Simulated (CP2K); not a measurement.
**A workflow on C2H6BNO− (SMILES [BH2-]NC(C)=O)**

Wanted: a geometry optimisation (doublet C2H6BNO−, GFN0-xTB), then energy and forces (singlet [C2H6BNO]2−, GFN0-xTB), then a geometry optimisation (singlet [C2H6BNO]2−, GFN0-xTB), then energy and gradient (doublet C2H6BNO−, GFN0-xTB) of C2H6BNO. 

The results are computed with CP2K 2026.2.

3 further runs of the same task are left out: 3 set aside as unsound or not needed.

**1. The system as given**

C2H6BNO− has 11 atoms, charge -1, and is taken as a doublet. SMILES: `[BH2-]NC(C)=O`. Geometry: relaxed at GFN2-xTB. This is one conformer, not always the lowest. The run starts from this shape.

Bond lengths: B1–N2 1.421 Å, N2–C3 1.380 Å, C3–C4 1.528 Å, C3–O5 1.272 Å, B1–H6 1.199 Å, B1–H7 1.180 Å, N2–H8 1.013 Å, C4–H9 1.089 Å, C4–H10 1.100 Å, C4–H11 1.098 Å. Some angles: B1–N2–C3 133.9°, N2–C3–C4 113.6°, N2–C3–O5 125.2°, C4–C3–O5 121.2°, B1–N2–H8 115.3°, C3–N2–H8 110.8°, N2–B1–H6 116.4°, N2–B1–H7 121.9°, C3–C4–H9 109.0°, C3–C4–H10 112.0°.

**2. A geometry optimisation at GFN0-xTB (run 1)**

molecule.xyz reads:

```xyz
11

B     -0.882350     1.228800     1.481670
N     -0.429900     0.242100     0.564140
C      0.536680     0.222200    -0.421230
C      0.621980    -1.108900    -1.167460
O      1.288750     1.200160    -0.730870
H     -1.753720     0.897330     2.235150
H     -0.427760     2.317390     1.500640
H     -0.897030    -0.654180     0.626950
H      1.470400    -1.080290    -1.849120
H     -0.283820    -1.308770    -1.758780
H      0.756760    -1.955850    -0.481080
```

qs.inp reads:

```
&GLOBAL
 PROJECT qs
 RUN_TYPE GEO_OPT
 PRINT_LEVEL LOW
&END GLOBAL

&FORCE_EVAL
 METHOD Quickstep
 &DFT
  CHARGE -1
  MULTIPLICITY 2
  UKS T
  &QS
   METHOD XTB
   EPS_DEFAULT 1.0E-10
   &XTB
    GFN_TYPE 0
    CHECK_ATOMIC_CHARGES F
   &END XTB
  &END QS
  &POISSON
   PERIODIC NONE
   POISSON_SOLVER ANALYTIC
  &END POISSON
  &SCF
   SCF_GUESS ATOMIC
   EPS_SCF 1.0E-06
   MAX_SCF 150
   ADDED_MOS 4
   &DIAGONALIZATION
    ALGORITHM STANDARD
   &END DIAGONALIZATION
   &MIXING
    METHOD DIRECT_P_MIXING
    ALPHA 0.4
   &END MIXING
   &SMEAR ON
    METHOD FERMI_DIRAC
    ELECTRONIC_TEMPERATURE [K] 300
   &END SMEAR
  &END SCF
  &PRINT
   &MOMENTS
    PERIODIC F
    REFERENCE COM
    MAX_MOMENT 1
   &END MOMENTS
   &MULLIKEN OFF
   &END MULLIKEN
   &HIRSHFELD OFF
   &END HIRSHFELD
  &END PRINT
 &END DFT
 &SUBSYS
  &CELL
   ABC 13.2 14.3 14.1
   PERIODIC NONE
  &END CELL
  &TOPOLOGY
   COORD_FILE_NAME molecule.xyz
   COORD_FILE_FORMAT XYZ
   &CENTER_COORDINATES
   &END CENTER_COORDINATES
  &END TOPOLOGY
 &END SUBSYS
&END FORCE_EVAL

&MOTION
 &GEO_OPT
  OPTIMIZER LBFGS
  MAX_ITER 100
  MAX_FORCE 4.5E-04
  RMS_FORCE 3.0E-04
 &END GEO_OPT
 &PRINT
  &TRAJECTORY
   &EACH
    GEO_OPT 1
   &END EACH
  &END TRAJECTORY
  &FORCES ON
   &EACH
    GEO_OPT 1
   &END EACH
  &END FORCES
  &RESTART OFF
  &END RESTART
  &RESTART_HISTORY OFF
  &END RESTART_HISTORY
 &END PRINT
&END MOTION
```

Run with:

```
$ OMP_NUM_THREADS=1 cp2k.psmp qs.inp > qs.out
```

The log of the run, shortened:

```text
CP2K| version string:                                       CP2K version 2026.2
[...]
 GLOBAL| Method name                                                        CP2K
[...]
 GLOBAL| Run type                                                        GEO_OPT
[...]
                             - Atoms:                                         11
[...]
                             - Spherical basis functions:                     32
[...]
 Number of electrons:                                                         15
[...]
 ENERGY| Total FORCE_EVAL ( QS ) energy [hartree]            -16.546054400354613
[...]
 OPT| Step number                                                              1
[...]
 OPT| Total energy [hartree]                                      -16.5472582136
[...]
 OPT| Step number                                                             20
[...]
 OPT| Total energy [hartree]                                      -16.5485582350
[...]
 OPT| Step number                                                             21
[...]
 OPT| Total energy [hartree]                                      -16.5485590610
[...]
 ***                    GEOMETRY OPTIMIZATION COMPLETED                      ***
[...]
  Fermi energy:                                                -0.28380638113589
[...]
 TB_DIPOLE| Moment [Debye]         -2.78769393      -5.14025493       0.47749053
 TB_DIPOLE| Derivative [a.u.]       0.00000000       0.00000000       0.00000000
 ENERGY| Total FORCE_EVAL ( QS ) energy [hartree]            -16.548559060964855
[...]
```

It took 0.97 s on 1 thread of Arm Neoverse N1, shared host; peak memory 0.14 GiB.

**3. Singlet [C2H6BNO]2−: energy and gradient at GFN0-xTB (run 2)**

molecule.xyz reads:

```xyz
11

B      5.880470     8.176375     8.303392
N      6.250193     7.135366     7.453788
C      7.246241     7.145291     6.468562
C      7.379397     5.873073     5.678977
O      7.947971     8.201302     6.207632
H      5.021131     8.004412     9.103186
H      6.393534     9.243988     8.270913
H      5.785523     6.245176     7.517033
H      8.236549     5.955577     5.007297
H      6.483291     5.669649     5.074643
H      7.533950     5.011312     6.341422
```

qs.inp reads:

```
&GLOBAL
   PROJECT_NAME qs
   RUN_TYPE ENERGY_FORCE
   PRINT_LEVEL MEDIUM
&END

&FORCE_EVAL
   METHOD Quickstep
   &DFT
      CHARGE -2
      MULTIPLICITY 1
      &QS
         METHOD XTB
         EPS_DEFAULT 1.0E-10
         &XTB
            GFN_TYPE 0
            CHECK_ATOMIC_CHARGES F
         &END
      &END
      &POISSON
         PERIODIC NONE
         POISSON_SOLVER ANALYTIC
      &END
      &SCF
         SCF_GUESS ATOMIC
         EPS_SCF 1.0E-06
         MAX_SCF 150
         ADDED_MOS 4
         &DIAGONALIZATION
            ALGORITHM STANDARD
         &END
         &MIXING
            METHOD DIRECT_P_MIXING
            ALPHA 0.4
         &END
         &SMEAR ON
            METHOD FERMI_DIRAC
            ELECTRONIC_TEMPERATURE [K] 300
         &END
      &END
      &PRINT
         &MOMENTS
            PERIODIC F
            REFERENCE COM
            MAX_MOMENT 1
         &END
         &MO ON
            ENERGIES T
            OCCUPATION_NUMBERS T
            NDIGITS 6
            &EACH
               QS_SCF 0
            &END
            ADD_LAST NUMERIC
         &END
         &HIRSHFELD OFF
         &END
      &END
   &END
   &SUBSYS
      &CELL
         ABC [angstrom] 13.2 14.2 14.1
         PERIODIC NONE
      &END
      &TOPOLOGY
         COORD_FILE_NAME molecule.xyz
         COORD_FILE_FORMAT XYZ
         &CENTER_COORDINATES
         &END
      &END
   &END
   &PRINT
      &FORCES ON
      &END
   &END
&END
```

Run with:

```
$ OMP_NUM_THREADS=1 cp2k.psmp -i qs.inp > qs.out 2>&1
```

The log of the run, shortened:

```text
CP2K| version string:                                       CP2K version 2026.2
[...]
 GLOBAL| Method name                                                        CP2K
[...]
 GLOBAL| Run type                                                   ENERGY_FORCE
[...]
                             - Atoms:                                         11
[...]
                             - Spherical basis functions:                     32
[...]
 Number of electrons:                                                         30
[...]
  Fermi energy:                                                -0.24088770069122
[...]
 TB_DIPOLE| Moment [Debye]         -3.24991241      -6.29761265       0.38329563
 TB_DIPOLE| Derivative [a.u.]       0.00000000       0.00000000       0.00000000
[...]
 ENERGY| Total FORCE_EVAL ( QS ) energy [hartree]            -17.692566996813582
[...]
```

Wall time 0.46 s (1 thread of Arm Neoverse N1, shared host); peak memory 0.14 GiB.

[end of part 1 of 3]
